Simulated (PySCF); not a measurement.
**One shape, several levels: InCl (SMILES [Cl][In])**

Wanted: a comparison of 6 runs (B3LYP/STO-3G, M06-2X/STO-3G, PBE0/STO-3G, r2SCAN/STO-3G, NEVPT2(2,2)/STO-3G, CISD/STO-3G) of InCl. 

The calculation is run with PySCF 2.14.0.

6 further runs of the same task are left out: 1 that didn't finish, 5 set aside as unsound or not needed.

**1. The molecule**

InCl: 2 atoms, total charge 0, spin state singlet. SMILES: `[Cl][In]`. The Cl1–In2 distance was set to 4.344 Å, away from the relaxed value.

**2. A single-point energy at B3LYP/STO-3G (run 1)**

input.py

```python
from pyscf import gto, dft

mol = gto.Mole()
mol.atom = '''
Cl     0.000000     0.000000    -1.944710
In     0.000000     0.000000     2.399590
'''
mol.spin = 0
mol.basis = 'sto-3g'
mol.verbose = 3
mol.charge = 0
mol.max_memory = 1860
mol.build()

myscf = dft.RKS(mol)
myscf.xc = 'b3lyp'
myscf.conv_tol = 1e-10
myscf.grids.level = 5
myscf.kernel()
if not myscf.converged:
    myscf = myscf.newton().run(myscf.mo_coeff, myscf.mo_occ)

etot = myscf.e_tot
print(f'total energy: {etot:.8f} hartree')
```

Launch:

```bash
OMP_NUM_THREADS=1 python input.py
```

Log:

```text
SCF not converged.
SCF energy = -6131.24859344304
converged SCF energy = -6139.89879284129
total energy: -6139.89879284 hartree
```

Wall time 17 s (1 thread of Arm Neoverse V1, shared host); peak memory 0.25 GiB.

**3. A single-point energy at M06-2X/STO-3G (run 2)**

calc.py

```python
from pyscf import gto, dft

mol = gto.Mole()
mol.atom = '''
Cl     0.000000     0.000000    -3.674969
In     0.000000     0.000000     4.534568
'''
mol.basis = 'sto-3g'
mol.charge = 0
mol.spin = 0
mol.max_memory = 1860
mol.verbose = 3
mol.unit = 'bohr'
mol.build()

mf = dft.RKS(mol)
mf.xc = 'm06-2x'
mf.grids.level = 5
mf.conv_tol = 1e-10
mf.kernel()
if not mf.converged:
    mf = mf.newton().run(mf.mo_coeff, mf.mo_occ)

energy = mf.e_tot
print(f'total energy: {energy:.8f} hartree')
```

Launch:

```bash
OMP_NUM_THREADS=1 python calc.py
```

Log:

```text
converged SCF energy = -6140.10654852865
total energy: -6140.10654853 hartree
```

Run time: 5.1 s. Hardware: 1 thread of Arm Neoverse V1, shared host; peak memory 0.24 GiB.

Runs 3 to 5 aren't shown in full; the table further down has their settings and results.

**4. The energy at CISD/STO-3G (run 6)**

run.py

```python
from pyscf import gto, ci

system = gto.M(
    atom='''
Cl       0.000000       0.000000      -1.944710
In       0.000000       0.000000       2.399590
''',
    max_memory=1860,
    basis='sto-3g',
    verbose=3,
)

mf = system.RHF()
mf.conv_tol = 1e-10
mf.kernel()
if not mf.converged:
    mf = mf.newton().run(mf.mo_coeff, mf.mo_occ)

cisd = ci.CISD(mf, frozen=23)
cisd.kernel()
e_tot = cisd.e_tot
print('E = %.10f Eh' % e_tot)
```

Launch:

```bash
OMP_NUM_THREADS=1 python run.py
```

Log:

```text
converged SCF energy = -6137.33947124103
E(RCISD) = -6137.378259952414  E_corr = -0.03878871138836826
E = -6137.3782599524 Eh
```

It took 0.82 s on 1 thread of Arm Neoverse V1, shared host; peak memory 0.12 GiB.

**5. The series**

| run | level | integration grid | active selection | energy (Eh) | dipole moment (D) of the reference | HOMO energy (eV) | LUMO energy (eV) | wall time |
| --- | --- | --- | --- | --- | --- | --- | --- | --- |
| 1 | B3LYP/STO-3G | 5 | – | -6139.898793 | 12.35 | -1.25 | -0.30 | 17 s |
| 2 | M06-2X/STO-3G | 5 | – | -6140.106549 | 13.74 | -2.17 | 0.28 | 5.1 s |
| 3 | PBE0/STO-3G | 5 | – | -6139.501568 | 12.83 | -1.38 | -0.14 | 3.9 s |
| 4 | r2SCAN/STO-3G | 5 | – | -6140.085259 | 11.78 | -0.76 | -0.62 | 6.9 s |
| 5 | NEVPT2(2,2)/STO-3G | – | mp2 natural orbitals | -6137.364152 | 17.95 | -2.49 | 2.36 | 1.4 s |
| 6 | CISD/STO-3G | – | – | -6137.378260 | 17.95 | -2.49 | 2.36 | 0.82 s |

**6. Results**

```
                                           quantity           value
                                run 6: total energy  -6137.37826 Eh
        run 6: dipole moment (Hartree–Fock density)         17.95 D
         run 6: HOMO energy (Hartree–Fock orbitals)        -2.49 eV
         run 6: LUMO energy (Hartree–Fock orbitals)         2.36 eV
       run 6: HOMO–LUMO gap (Hartree–Fock orbitals)         4.84 eV
run 6: correlation energy (23 core orbitals frozen)       -38.8 mEh
```

What this shows: Over runs 1, 2, 3, 4 the dipole moment (its size) runs from 11.78 D (r2SCAN/STO-3G) to 13.74 D (M06-2X/STO-3G). Over runs 1, 2, 3, 4 the HOMO–LUMO gap runs from 0.14 eV (r2SCAN/STO-3G) to 2.45 eV (M06-2X/STO-3G). Totals of different functionals can't be ranked against each other. In runs 1, 2, 3, 4, 5, 6 the basis is minimal, so the values are rough. In runs 1, 2, 3, 4, 5, 6 relativity is left out where basis or elements ask for it. All runs together took 36 s, the longest 17 s.
